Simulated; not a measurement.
# ScCdF3: one candidate of a structure search, part 2 of 3

The task: take a trial cell of ScCdF3 to zero force and stress.

DFT PBE, scalar-relativistic, plane waves, PAW. Earlier steps stand in the parts before.

## (4) Rough relaxation on the coarse mesh

input.yaml

```yaml
crystal:
  lattice:
    - [3.32451796, 0.0, 0.0]
    - [-1.66225898, 2.87911701, 0.0]
    - [0.0, 0.0, 7.87539436]
  atoms:
    - { symbol: Sc, position: [0.0, 0.0, 0.0] }
    - { symbol: Cd, position: [0.0, 0.0, 0.5] }
    - { symbol: F, position: [0.5, 0.0, 0.0] }
    - { symbol: F, position: [0.0, 0.5, 0.0] }
    - { symbol: F, position: [0.5, 0.5, 0.0] }
basis:
  ecutwfc: 420
kpoints:
  mp_grid: { grid: [6, 6, 2] }
hamiltonian:
  xc: pbe
scf:
  occupations: { method: gaussian, width: 0.1 }
  lower_state_search: "off"
output:
  forces: true
  stress: true
  eigenvalues: true
relax:
  adjacent_minimum: "off"
  f_tol: 0.04
  max_steps: 70
  cell: { stress_tol: 0.4 }
```

Command:

```
$ dft run input.yaml --threads 1 --pin off --max-ram 2048MiB --backend cpu --events-out ev --progress --plain --runs-dir out
```

The log of the run:

```text
Warning: RAYON_NUM_THREADS=1 ignored (pool sized by the plan → 1); use --threads N
Engine: dft, aarch64-unknown-linux-gnu
Pseudopotentials: kind: paw
Pseudopotential: Sc, paw, valence charge 11, recommended cutoff 420 eV (normal), Sc.paw
Pseudopotential: Cd, paw, valence charge 20, recommended cutoff 420 eV (normal), Cd.paw
Pseudopotential: F, paw, valence charge 7, recommended cutoff 420 eV (normal), F.paw
Functional definition: PBE
  parameter kappa = 0.804
  parameter beta = 0.06672455060314922
  exchange = pbe_x(kappa = kappa, mu = beta*pi^2/3)
  correlation = pbe_c(beta = beta)
Crystal: 5 atoms, lattice volume = 75.381 Å³
Basis set: ecut = 420 eV, 1491 PW (Γ), exchange–correlation on 48×48×108 points (8 copies of the dense FFT grid, shifted against one another)
Bands: 32, of which v1, the nominal top of the filled ones, is band 26 counted from 1 (25 counted from 0)
Symmetry: 24 space group operations
Space group: P6/mmm (ITA 191), of the structure as read, at distance tolerance 4.2e-5 Å
k-points: 14 of 72
Non-local potential: Sc, projectors of the file, l = 0: 3, l = 1: 2, l = 2: 3, l = 3: 1
Non-local potential: Cd, projectors of the file, l = 0: 3, l = 1: 2, l = 2: 2, l = 3: 1
Non-local potential: F, projectors of the file, l = 0: 2, l = 1: 2, l = 2: 1
PAW form: soft (Blöchl's): semilocal exchange-correlation on the pseudo side does not see the compensation charge
PAW one-centre angular grid: Sc, 590 points (default); XC on 64 Gauss nodes
PAW one-centre angular grid: Cd, 590 points (default); XC on 64 Gauss nodes
PAW one-centre angular grid: F, 110 points (default); XC on 64 Gauss nodes
Initial density: superposition of atomic densities (neutral atoms: chi_scale 0, normalization atom), corrected by the library's trained network
Initial wavefunctions: pseudopotential atomic-orbital guess
Functional: x = pbe(κ = 0.804, μ = 0.2195149727645171), c = pbe(β = 0.06672455060314922)
SCF iter   1: F=—  HF=-12796.336705 eV  |F-HF|=—  |Δ(HF+E_count)|=         —  Δρ=3.67e-2  dr2=1.50e0  ethr=1.77e-3  ⟨swp⟩=5.1  Hψ=1676  notcnv=0  defer=3
preconditioner: auto → LDOS  [metal: Δε(μ)=0.066 eV  Ē_g=16.097 eV  σ=0.100 eV  W_gap=0.36  n_scr=24 (ndim 8)  ℏωp=27.0 eV  f_vac=0.256  D(μ)=4.58/eV (n_scr^D=50)  β→1.0]
SCF iter   2: F=—  HF=-12795.771518 eV  |F-HF|=—  |Δ(HF+E_count)|=   5.65e-1  Δρ=1.54e-2  dr2=1.50e-1  ethr=1.77e-3  ⟨swp⟩=2.9  Hψ=972  notcnv=0  defer=20
SCF iter   3: F=—  HF=-12795.836707 eV  |F-HF|=—  |Δ(HF+E_count)|=   6.52e-2  Δρ=8.23e-3  dr2=7.35e-2  ethr=2.89e-4  ⟨swp⟩=2.8  Hψ=874  notcnv=0  defer=19
SCF iter   4: F=—  HF=-12795.826869 eV  |F-HF|=—  |Δ(HF+E_count)|=   9.84e-3  Δρ=3.27e-3  dr2=2.54e-2  ethr=1.41e-4  ⟨swp⟩=2.1  Hψ=710  notcnv=0  defer=19
SCF iter   5: F=—  HF=-12795.824892 eV  |F-HF|=—  |Δ(HF+E_count)|=   1.98e-3  Δρ=2.50e-3  dr2=8.79e-3  ethr=4.89e-5  ⟨swp⟩=2.0  Hψ=716  notcnv=0  defer=19
SCF iter   6: F=—  HF=-12795.824255 eV  |F-HF|=—  |Δ(HF+E_count)|=   6.37e-4  Δρ=1.05e-3  dr2=5.19e-4  ethr=1.69e-5  ⟨swp⟩=2.0  Hψ=582  notcnv=0  defer=19
SCF iter   7: F=—  HF=-12795.824473 eV  |F-HF|=—  |Δ(HF+E_count)|=   2.18e-4  Δρ=3.13e-4  dr2=6.62e-5  ethr=9.98e-7  ⟨swp⟩=2.0  Hψ=649  notcnv=0  defer=19
SCF iter   8: F=—  HF=-12795.824730 eV  |F-HF|=—  |Δ(HF+E_count)|=   2.57e-4  Δρ=8.26e-5  dr2=6.81e-6  ethr=1.27e-7  ⟨swp⟩=2.0  Hψ=606  notcnv=0  defer=19
SCF iter   9: F=—  HF=-12795.824731 eV  |F-HF|=—  |Δ(HF+E_count)|=   1.03e-6  Δρ=1.33e-5  dr2=5.55e-7  ethr=1.31e-8  ⟨swp⟩=2.0  Hψ=525  notcnv=0  defer=19
SCF iter  10: F=-12795.824731 eV  HF=-12795.824731 eV  |F-HF|=1.95e-8  |Δ(HF+E_count)|=   2.06e-8  Δρ=6.08e-6  dr2=2.96e-8  ethr=1.92e-10  ⟨swp⟩=9.4  Hψ=1725  notcnv=0
SCF 1 converged in 10 iterations: F = -12795.824731 eV  dr2 = 2.96e-8
relax step   1: F+E_penalty+E_count = -12795.82473081 eV  Δ(F+E_penalty+E_count) = +0.000e0 eV  max|allowed force component| = 2.407e-29 eV/Å  Δτ_max = 0.0000 Å  P = +137.599 GPa  Ω = 75.381 Å³  (10 SCF iters, dr2 threshold 1.00e-7 eV, accepted)
Crystal: 5 atoms, lattice volume = 82.784 Å³
Basis set: ecut = 420 eV, 1629 PW (Γ), exchange–correlation on 48×48×108 points (8 copies of the dense FFT grid, shifted against one another)
Initial density: handed on by an earlier stage of this run
Initial wavefunctions: those handed on with the density
SCF iter   1: F=—  HF=-12804.488481 eV  |F-HF|=—  |Δ(HF+E_count)|=         —  Δρ=3.29e-2  dr2=4.13e0  ethr=3.10e-3  ⟨swp⟩=8.1  Hψ=1892  notcnv=0
preconditioner: auto → LDOS  [metal: Δε(μ)=0.092 eV  Ē_g=14.244 eV  σ=0.100 eV  W_gap=0.47  n_scr=24 (ndim 8)  ℏωp=25.1 eV  f_vac=0.234  D(μ)=1.07/eV (n_scr^D=2)  β→1.0]
SCF iter   2: F=—  HF=-12808.978560 eV  |F-HF|=—  |Δ(HF+E_count)|=    4.49e0  Δρ=2.23e-1  dr2=6.20e1  ethr=3.10e-3  ⟨swp⟩=3.1  Hψ=989  notcnv=0  defer=19  recentre
SCF iter   3: F=—  HF=-12804.038318 eV  |F-HF|=—  |Δ(HF+E_count)|=    4.94e0  Δρ=2.29e-2  dr2=1.83e0  ethr=3.10e-3  ⟨swp⟩=2.9  Hψ=931  notcnv=0  defer=18
SCF iter   4: F=—  HF=-12803.776653 eV  |F-HF|=—  |Δ(HF+E_count)|=   2.62e-1  Δρ=5.37e-3  dr2=1.63e-2  ethr=3.10e-3  ⟨swp⟩=2.1  Hψ=610  notcnv=0  defer=20
SCF iter   5: F=—  HF=-12803.775132 eV  |F-HF|=—  |Δ(HF+E_count)|=   1.52e-3  Δρ=4.46e-3  dr2=2.60e-2  ethr=3.14e-5  ⟨swp⟩=2.1  Hψ=763  notcnv=0  defer=16
SCF iter   6: F=—  HF=-12803.774162 eV  |F-HF|=—  |Δ(HF+E_count)|=   9.70e-4  Δρ=7.14e-4  dr2=1.66e-3  ethr=3.14e-5  ⟨swp⟩=1.4  Hψ=436  notcnv=0  defer=16
SCF iter   7: F=—  HF=-12803.774107 eV  |F-HF|=—  |Δ(HF+E_count)|=   5.53e-5  Δρ=4.01e-4  dr2=2.85e-4  ethr=3.19e-6  ⟨swp⟩=2.1  Hψ=547  notcnv=0  defer=16
SCF iter   8: F=—  HF=-12803.774291 eV  |F-HF|=—  |Δ(HF+E_count)|=   1.84e-4  Δρ=2.21e-4  dr2=1.58e-4  ethr=5.49e-7  ⟨swp⟩=2.0  Hψ=458  notcnv=0  defer=16
SCF iter   9: F=—  HF=-12803.774275 eV  |F-HF|=—  |Δ(HF+E_count)|=   1.64e-5  Δρ=2.48e-5  dr2=2.39e-6  ethr=3.04e-7  ⟨swp⟩=1.5  Hψ=443  notcnv=0  defer=16
SCF iter  10: F=-12803.774274 eV  HF=-12803.774274 eV  |F-HF|=1.20e-8  |Δ(HF+E_count)|=   3.09e-7  Δρ=7.06e-6  dr2=3.48e-8  ethr=9.62e-10  ⟨swp⟩=9.3  Hψ=1863  notcnv=0
SCF 2 converged in 10 iterations: F = -12803.774274 eV  dr2 = 3.48e-8
relax step   2: F+E_penalty+E_count = -12803.77427436 eV  Δ(F+E_penalty+E_count) = -7.950e0 eV  max|allowed force component| = 5.368e-30 eV/Å  Δτ_max = 0.0000 Å  P = +89.204 GPa  Ω = 82.784 Å³  energy of the carried Pulay correction = -1.157e-2 eV  (10 SCF iters, dr2 threshold 5.00e-7 eV, accepted)
Crystal: 5 atoms, lattice volume = 90.475 Å³
Basis set: ecut = 420 eV, 1743 PW (Γ), exchange–correlation on 48×48×108 points (8 copies of the dense FFT grid, shifted against one another)
SCF iter   1: F=—  HF=-12809.584476 eV  |F-HF|=—  |Δ(HF+E_count)|=         —  Δρ=2.53e-2  dr2=2.70e0  ethr=3.10e-3  ⟨swp⟩=8.9  Hψ=1904  notcnv=0
preconditioner: auto → Resta (q_TF=auto, 2.488 Å⁻¹)  ε∞=4.1  [insulator: Δε(μ)=0.232 eV  Ē_g=13.645 eV  σ=0.100 eV  W_gap=0.90  n_scr=24 (ndim 8)  ℏωp=24.1 eV  f_vac=0.261  D(μ)=0.32/eV (n_scr^D=0)  ε∞_Penn≈4.1]
SCF iter   2: F=—  HF=-12809.191000 eV  |F-HF|=—  |Δ(HF+E_count)|=   3.93e-1  Δρ=3.19e-2  dr2=5.13e-1  ethr=3.10e-3  ⟨swp⟩=2.2  Hψ=641  notcnv=0  defer=22
preconditioner: auto → LDOS  [metal: Δε(μ)=0.133 eV  Ē_g=12.289 eV  σ=0.100 eV  W_gap=0.50  n_scr=24 (ndim 8)  ℏωp=23.4 eV  f_vac=0.266  D(μ)=1.96/eV (n_scr^D=4)  β→1.0]
SCF iter   3: F=—  HF=-12809.066864 eV  |F-HF|=—  |Δ(HF+E_count)|=   1.24e-1  Δρ=6.97e-3  dr2=1.52e-1  ethr=9.86e-4  ⟨swp⟩=2.0  Hψ=847  notcnv=0  defer=17
SCF iter   4: F=—  HF=-12809.058016 eV  |F-HF|=—  |Δ(HF+E_count)|=   8.85e-3  Δρ=5.18e-3  dr2=1.83e-2  ethr=2.92e-4  ⟨swp⟩=1.6  Hψ=439  notcnv=0  defer=17
SCF iter   5: F=—  HF=-12809.056180 eV  |F-HF|=—  |Δ(HF+E_count)|=   1.84e-3  Δρ=3.58e-3  dr2=9.72e-3  ethr=3.52e-5  ⟨swp⟩=2.0  Hψ=709  notcnv=0  defer=16
SCF iter   6: F=—  HF=-12809.055701 eV  |F-HF|=—  |Δ(HF+E_count)|=   4.80e-4  Δρ=8.70e-4  dr2=3.32e-3  ethr=1.87e-5  ⟨swp⟩=1.1  Hψ=442  notcnv=0  defer=16
SCF iter   7: F=—  HF=-12809.055530 eV  |F-HF|=—  |Δ(HF+E_count)|=   1.71e-4  Δρ=1.86e-4  dr2=1.52e-4  ethr=6.39e-6  ⟨swp⟩=1.0  Hψ=431  notcnv=0  defer=16
SCF iter   8: F=—  HF=-12809.055487 eV  |F-HF|=—  |Δ(HF+E_count)|=   4.27e-5  Δρ=3.85e-4  dr2=1.91e-4  ethr=2.93e-7  ⟨swp⟩=2.0  Hψ=458  notcnv=0  defer=16
SCF iter   9: F=—  HF=-12809.055482 eV  |F-HF|=—  |Δ(HF+E_count)|=   4.90e-6  Δρ=8.78e-5  dr2=6.25e-6  ethr=2.93e-7  ⟨swp⟩=1.2  Hψ=434  notcnv=0  defer=16
SCF iter  10: F=—  HF=-12809.055483 eV  |F-HF|=—  |Δ(HF+E_count)|=   5.07e-7  Δρ=2.83e-5  dr2=6.73e-7  ethr=1.20e-8  ⟨swp⟩=2.0  Hψ=456  notcnv=0  defer=16
SCF iter  11: F=-12809.055483 eV  HF=-12809.055483 eV  |F-HF|=3.17e-9  |Δ(HF+E_count)|=   4.64e-8  Δρ=3.20e-6  dr2=8.43e-9  ethr=9.62e-10  ⟨swp⟩=9.0  Hψ=1652  notcnv=0
SCF 3 converged in 11 iterations: F = -12809.055483 eV  dr2 = 8.43e-9
relax step   3: F+E_penalty+E_count = -12809.05548279 eV  Δ(F+E_penalty+E_count) = -5.281e0 eV  max|allowed force component| = 2.819e-29 eV/Å  Δτ_max = 0.0000 Å  P = +54.568 GPa  Ω = 90.475 Å³  energy of the carried Pulay correction = -2.241e-2 eV  (11 SCF iters, dr2 threshold 5.00e-7 eV, accepted)
[... from here on, the SCF cycles and remarks between the steps are left out ...]
relax step   4: F+E_penalty+E_count = -12812.29926530 eV  Δ(F+E_penalty+E_count) = -3.244e0 eV  max|allowed force component| = 7.041e-30 eV/Å  Δτ_max = 0.0000 Å  P = +28.992 GPa  Ω = 98.276 Å³  energy of the carried Pulay correction = -3.231e-2 eV  (11 SCF iters, dr2 threshold 5.00e-7 eV, accepted)
relax step   5: F+E_penalty+E_count = -12813.91250817 eV  Δ(F+E_penalty+E_count) = -1.613e0 eV  max|allowed force component| = 1.914e-29 eV/Å  Δτ_max = 0.0000 Å  P = +8.821 GPa  Ω = 105.007 Å³  energy of the carried Pulay correction = -3.976e-2 eV  (10 SCF iters, dr2 threshold 5.00e-7 eV, accepted)
relax step   6: F+E_penalty+E_count = -12814.30840391 eV  Δ(F+E_penalty+E_count) = -3.959e-1 eV  max|allowed force component| = 1.388e-29 eV/Å  Δτ_max = 0.0000 Å  P = +0.412 GPa  Ω = 104.131 Å³  energy of the carried Pulay correction = -3.750e-2 eV  (6 SCF iters, dr2 threshold 5.00e-7 eV, accepted)
relax step   7: F+E_penalty+E_count = -12814.44531219 eV  Δ(F+E_penalty+E_count) = -1.369e-1 eV  max|allowed force component| = 3.061e-29 eV/Å  Δτ_max = 0.0000 Å  P = -0.697 GPa  Ω = 99.850 Å³  energy of the carried Pulay correction = -3.128e-2 eV  (6 SCF iters, dr2 threshold 5.00e-7 eV, accepted)
relax step   8: F+E_penalty+E_count = -12814.52835939 eV  Δ(F+E_penalty+E_count) = -8.305e-2 eV  max|allowed force component| = 3.229e-29 eV/Å  Δτ_max = 0.0000 Å  P = -0.426 GPa  Ω = 94.823 Å³  energy of the carried Pulay correction = -2.386e-2 eV  (7 SCF iters, dr2 threshold 5.00e-7 eV, accepted)
relax step   9: F+E_penalty+E_count = -12814.54141206 eV  Δ(F+E_penalty+E_count) = -1.305e-2 eV  max|allowed force component| = 9.046e-30 eV/Å  Δτ_max = 0.0000 Å  P = +0.153 GPa  Ω = 91.360 Å³  energy of the carried Pulay correction = -1.856e-2 eV  (7 SCF iters, dr2 threshold 5.00e-7 eV, accepted)
relax step  10: F+E_penalty+E_count = -12814.54208152 eV  Δ(F+E_penalty+E_count) = -6.695e-4 eV  max|allowed force component| = 1.809e-29 eV/Å  Δτ_max = 0.0000 Å  P = +0.034 GPa  Ω = 92.390 Å³  energy of the carried Pulay correction = -2.016e-2 eV  (6 SCF iters, dr2 threshold 5.00e-7 eV, accepted)
relax step  11: F+E_penalty+E_count = -12815.97875259 eV  Δ(F+E_penalty+E_count) = -1.437e0 eV  max|allowed force component| = 2.230e-29 eV/Å  Δτ_max = 0.0000 Å  P = +16.207 GPa  Ω = 92.390 Å³  stress off target by 2.33e1 GPa  SCF on the basis re-selected at this cell (its energy is not comparable with the rows above)  (10 SCF iters)
relax step  12: F+E_penalty+E_count = -12816.69510277 eV  Δ(F+E_penalty+E_count) = -7.164e-1 eV  max|allowed force component| = 3.537e-30 eV/Å  Δτ_max = 0.0000 Å  P = +6.462 GPa  Ω = 99.918 Å³  energy of the carried Pulay correction = -2.631e-2 eV  (8 SCF iters, dr2 threshold 5.00e-7 eV, accepted)
relax step  13: F+E_penalty+E_count = -12816.81706924 eV  Δ(F+E_penalty+E_count) = -1.220e-1 eV  max|allowed force component| = 1.492e-29 eV/Å  Δτ_max = 0.0000 Å  P = -1.231 GPa  Ω = 109.581 Å³  energy of the carried Pulay correction = -7.647e-2 eV  (10 SCF iters, dr2 threshold 5.00e-7 eV, accepted)
relax step  14: F+E_penalty+E_count = -12816.83276060 eV  Δ(F+E_penalty+E_count) = -1.569e-2 eV  max|allowed force component| = 8.004e-29 eV/Å  Δτ_max = 0.0000 Å  P = -0.074 GPa  Ω = 108.246 Å³  energy of the carried Pulay correction = -6.983e-2 eV  (6 SCF iters, dr2 threshold 5.00e-7 eV, accepted)
relax step  15: F+E_penalty+E_count = -12816.94311944 eV  Δ(F+E_penalty+E_count) = -1.104e-1 eV  max|allowed force component| = 7.589e-29 eV/Å  Δτ_max = 0.0000 Å  P = +1.070 GPa  Ω = 108.246 Å³  stress off target by 1.32e0 GPa  SCF on the basis re-selected at this cell (its energy is not comparable with the rows above)  (7 SCF iters)
relax step  16: F+E_penalty+E_count = -12816.94631656 eV  Δ(F+E_penalty+E_count) = -3.197e-3 eV  max|allowed force component| = 7.626e-29 eV/Å  Δτ_max = 0.0000 Å  P = +0.287 GPa  Ω = 110.246 Å³  energy of the carried Pulay correction = -4.481e-3 eV  (6 SCF iters, dr2 threshold 5.00e-7 eV, accepted)
iter 1 solved again at ethr=1.41e-7 eV; its pass at ethr=3.10e-3 eV (dr2=7.36e-5 eV) is discarded
SCF iter   1: F=—  HF=-12816.950619 eV  |F-HF|=—  |Δ(HF+E_count)|=         —  Δρ=1.64e-4  dr2=4.26e-6  ethr=1.41e-7  ⟨swp⟩=3.0  Hψ=2697  notcnv=0
preconditioner: auto → LDOS  [metal: Δε(μ)=0.037 eV  Ē_g=10.075 eV  σ=0.100 eV  W_gap=0.21  n_scr=22 (ndim 8)  ℏωp=21.2 eV  f_vac=0.280  D(μ)=3.15/eV (n_scr^D=22)  β→1.0]
SCF iter   2: F=—  HF=-12816.950810 eV  |F-HF|=—  |Δ(HF+E_count)|=   1.90e-4  Δρ=1.06e-4  dr2=9.19e-6  ethr=8.20e-9  ⟨swp⟩=2.0  Hψ=702  notcnv=0
SCF iter   3: F=—  HF=-12816.950809 eV  |F-HF|=—  |Δ(HF+E_count)|=   1.25e-6  Δρ=1.28e-5  dr2=1.05e-7  ethr=8.20e-9  ⟨swp⟩=2.0  Hψ=701  notcnv=0
SCF iter   4: F=—  HF=-12816.950809 eV  |F-HF|=—  |Δ(HF+E_count)|=   1.41e-7  Δρ=8.69e-6  dr2=7.26e-8  ethr=2.02e-10  ⟨swp⟩=2.0  Hψ=792  notcnv=0
SCF iter   5: F=—  HF=-12816.950809 eV  |F-HF|=—  |Δ(HF+E_count)|=   1.14e-8  Δρ=4.33e-6  dr2=2.41e-8  ethr=1.40e-10  ⟨swp⟩=2.1  Hψ=717  notcnv=0
SCF iter   6: F=-12816.950809 eV  HF=-12816.950809 eV  |F-HF|=1.68e-9  |Δ(HF+E_count)|=   2.07e-9  Δρ=1.39e-6  dr2=2.05e-9  ethr=6.15e-12  ⟨swp⟩=2.9  Hψ=1373  notcnv=0
SCF 17 converged in 6 iterations: F = -12816.950809 eV  dr2 = 2.05e-9
relax step  17: F+E_penalty+E_count = -12816.95080864 eV  Δ(F+E_penalty+E_count) = -4.492e-3 eV  max|allowed force component| = 7.410e-29 eV/Å  Δτ_max = 0.0000 Å  P = +0.309 GPa  Ω = 110.246 Å³  stress off target by 3.21e-1 GPa  SCF on the basis re-selected at this cell (its energy is not comparable with the rows above)  (6 SCF iters)
basis re-selected at this cell: Δ(F+E_penalty+E_count) = -4.492e-3 eV, ΔP = +0.022 GPa vs the last step (what re-selecting the basis moved, of the pressure what is left beyond the Pulay correction that the steps carried, after the strain that the cell walked since its last selection, with what the two solves' SCF thresholds leave and, on support functions, any second-order correction that the steps lacked; it is no measure of the basis error at this ecutwfc). This SCF's stress stands 3.21e-1 GPa from its target on what of the cell is left free (relax.cell.stress_tol is 4.00e-1 GPa) and its largest allowed force component is 7.41e-29 eV/Å (relax.f_tol is 4.00e-2 eV/Å): within both
SCF converged after 6 iterations
Free energy (F): -12816.950809 eV
Harris-Foulkes:  -12816.950809 eV  (|F-HF|=1.68e-9)
Internal energy: -12816.935073 eV  (E = F + TS)
E sigma→0 (E₀):  -12816.942941 eV
Entropy (-TS):   -0.015736 eV (-3.147 meV/atom)
Fermi energy:    4.063083 eV
--- Per-component energies (eV) ---
  E_band       = -921.948812
  E_kinetic    = 1383.422273
  E_local      = -7575.944527  (includes V_loc(G=0)·N_el)
  E_nonlocal   = 329.973990
  E_hartree    = 3223.817609
  E_xc         = -519.484776
  E_vxc        = -656.005457  (∫ρ·V_xc dr)
  E_paw        = -5637.566030  (= ΣΔE_a)
  E_vpaw       = -851.036768  (= ΣTr[D̂ρ^β])
  E_aug_tail   = 0.006110  (compensation charges beyond the density's cutoff)
  E_ewald      = -4021.159723
  E_smearing   = -0.015736  (= −TS)
  E_closure    = -0.000000  (closes the sum)
  Σ components = -12816.950809   (vs F -12816.950809, Δ=0.00e0)
--- Forces (eV/Å), atoms counted from 1 ---
  atom   1  Sc     0.00000000     0.00000000     0.00000000
  atom   2  Cd    -0.00000000     0.00000000     0.00000000
  atom   3  F      0.00000000    -0.00000000     0.00000000
  atom   4  F      0.00000000    -0.00000000     0.00000000
  atom   5  F      0.00000000     0.00000000     0.00000000
  max |Σ_I F_I| component: 5.02e-29 eV/Å
--- Stress (GPa, compression-positive) ---
        0.321064      -0.000000       0.000000
        0.000000       0.321064      -0.000000
        0.000000      -0.000000       0.284261
  P = ⅓ Tr σ = 0.3088 GPa (3.088 kbar)
--- Band table (eV; the first three rows and the last of 14) ---
  k-point 0: bands = ["-98.3556", "-59.4483", "-59.3964", "-59.3964", "-46.3680", "-25.1636", "-24.7620", "-24.7620", "-18.6288", "-16.9469", "-16.9469", "-4.3620", "-4.2193", "-4.2193", "-4.1834", "-4.1834", "-1.2765", "-0.6187", "-0.6187", "-0.2198", "0.6609", "1.7018", "1.7018", "2.2573", "4.0755", "4.0755", "5.8691", "5.8691", "6.1855", "6.3067", "7.0033", "7.0033"]
  k-point 1: bands = ["-98.3556", "-59.4483", "-59.3964", "-59.3964", "-46.3680", "-25.1640", "-24.7620", "-24.7620", "-18.6287", "-16.9469", "-16.9469", "-4.3435", "-4.2183", "-4.2183", "-4.1837", "-4.1837", "-1.2761", "-0.6146", "-0.6146", "-0.5162", "1.5141", "1.7011", "1.7011", "2.2576", "3.9085", "4.0757", "4.0757", "5.7809", "5.7809", "7.0036", "7.0036", "7.7181"]
  k-point 2: bands = ["-98.3556", "-59.4483", "-59.3964", "-59.3964", "-46.3676", "-25.1631", "-24.7937", "-24.7709", "-18.4901", "-17.0387", "-16.9132", "-4.3558", "-4.2278", "-4.2213", "-4.1855", "-4.1695", "-1.0980", "-0.7776", "-0.5385", "-0.1494", "0.8879", "1.5420", "1.6528", "1.8204", "3.6522", "4.0074", "5.9565", "6.0223", "6.2155", "6.4535", "7.1686", "7.5301"]
  k-point 13: bands = ["-98.3556", "-59.4483", "-59.3964", "-59.3964", "-46.3663", "-25.1620", "-24.8514", "-24.8514", "-17.6154", "-17.6154", "-16.9325", "-4.3114", "-4.2373", "-4.2373", "-4.1576", "-4.1576", "-1.0786", "-0.4597", "-0.4597", "0.4626", "0.4626", "1.4787", "1.5894", "1.5894", "2.6781", "3.4598", "4.4441", "6.0823", "6.0823", "7.0200", "7.0200", "8.4242"]
--- Relaxed structure (14 steps of the walk, 14 accepted, 3 SCFs on fresh bases) ---
  F+E_penalty+E_count = -12816.95080864 eV   max|allowed force component| = 7.410e-29 eV/Å   (the final SCF, on the basis selected at the relaxed cell)
  cell:  # Å, volume = 110.2465 Å³
    - [4.418256644627005, -4.736589572027304e-34, 0.0]
    - [-2.2091283223135023, 3.8263224946863805, 0.0]
    - [0.0, 0.0, 6.52127142006633]
  atoms:
    - { symbol: Sc, position: [2.025473098016263e-34, 1.850419930658444e-34, 0.0] }
    - { symbol: Cd, position: [5.426003290853683e-35, 8.573397316370222e-35, 0.4999999999999999] }
    - { symbol: F, position: [0.49999999999999994, -1.5297000735920077e-36, 0.0] }
    - { symbol: F, position: [2.7755575615628914e-17, 0.5, 0.0] }
    - { symbol: F, position: [0.5, 0.5, 0.0] }
```

It took 37 s on 1 thread of Arm Neoverse V2, shared host; peak memory 0.39 GiB.

The steps of the relaxation:

| step | E - E(step 1) (eV/cell) | largest force component (eV/Å) | pressure (GPa) | volume (Å³) |
| --- | --- | --- | --- | --- |
| 1 | 0.0000 | 0.0000 | 137.60 | 75.38 |
| 2 | -7.9495 | 0.0000 | 89.20 | 82.78 |
| 3 | -13.2308 | 0.0000 | 54.57 | 90.48 |
| 4 | -16.4745 | 0.0000 | 28.99 | 98.28 |
| 5 | -18.0878 | 0.0000 | 8.82 | 105.01 |
| 6 | -18.4837 | 0.0000 | 0.41 | 104.13 |
| 7 | -18.6206 | 0.0000 | -0.70 | 99.85 |
| 8 | -18.7036 | 0.0000 | -0.43 | 94.82 |
| 9 | -18.7167 | 0.0000 | 0.15 | 91.36 |
| 10 | -18.7174 | 0.0000 | 0.03 | 92.39 |
| 11 | -20.1540 | 0.0000 | 16.21 | 92.39 |
| 12 | -20.8704 | 0.0000 | 6.46 | 99.92 |
| 13 | -20.9923 | 0.0000 | -1.23 | 109.58 |
| 14 | -21.0080 | 0.0000 | -0.07 | 108.25 |
| 15 | -21.1184 | 0.0000 | 1.07 | 108.25 |
| 16 | -21.1216 | 0.0000 | 0.29 | 110.25 |
| 17 | -21.1261 | 0.0000 | 0.31 | 110.25 |

Step 1 is the start. Steps 11, 15, 17 each repeat the geometry before them on a plane-wave basis chosen anew, so the energy can jump there without any move.

|  | before | after | change |
| --- | --- | --- | --- |
| a (Å) | 3.325 | 4.418 | +32.9 % |
| b (Å) | 3.325 | 4.418 | +32.9 % |
| c (Å) | 7.875 | 6.521 | -17.2 % |
| volume (Å³/atom) | 15.08 | 22.05 | +46.3 % |
| shortest distance (Å) | 1.662 | 2.209 | +32.9 % |
| space group (0.01 Å) | P6/mmm | P6/mmm | same |

The run keeps the 24 symmetry operations of the start, so it could not have lowered the symmetry.

[end of part 2 of 3]
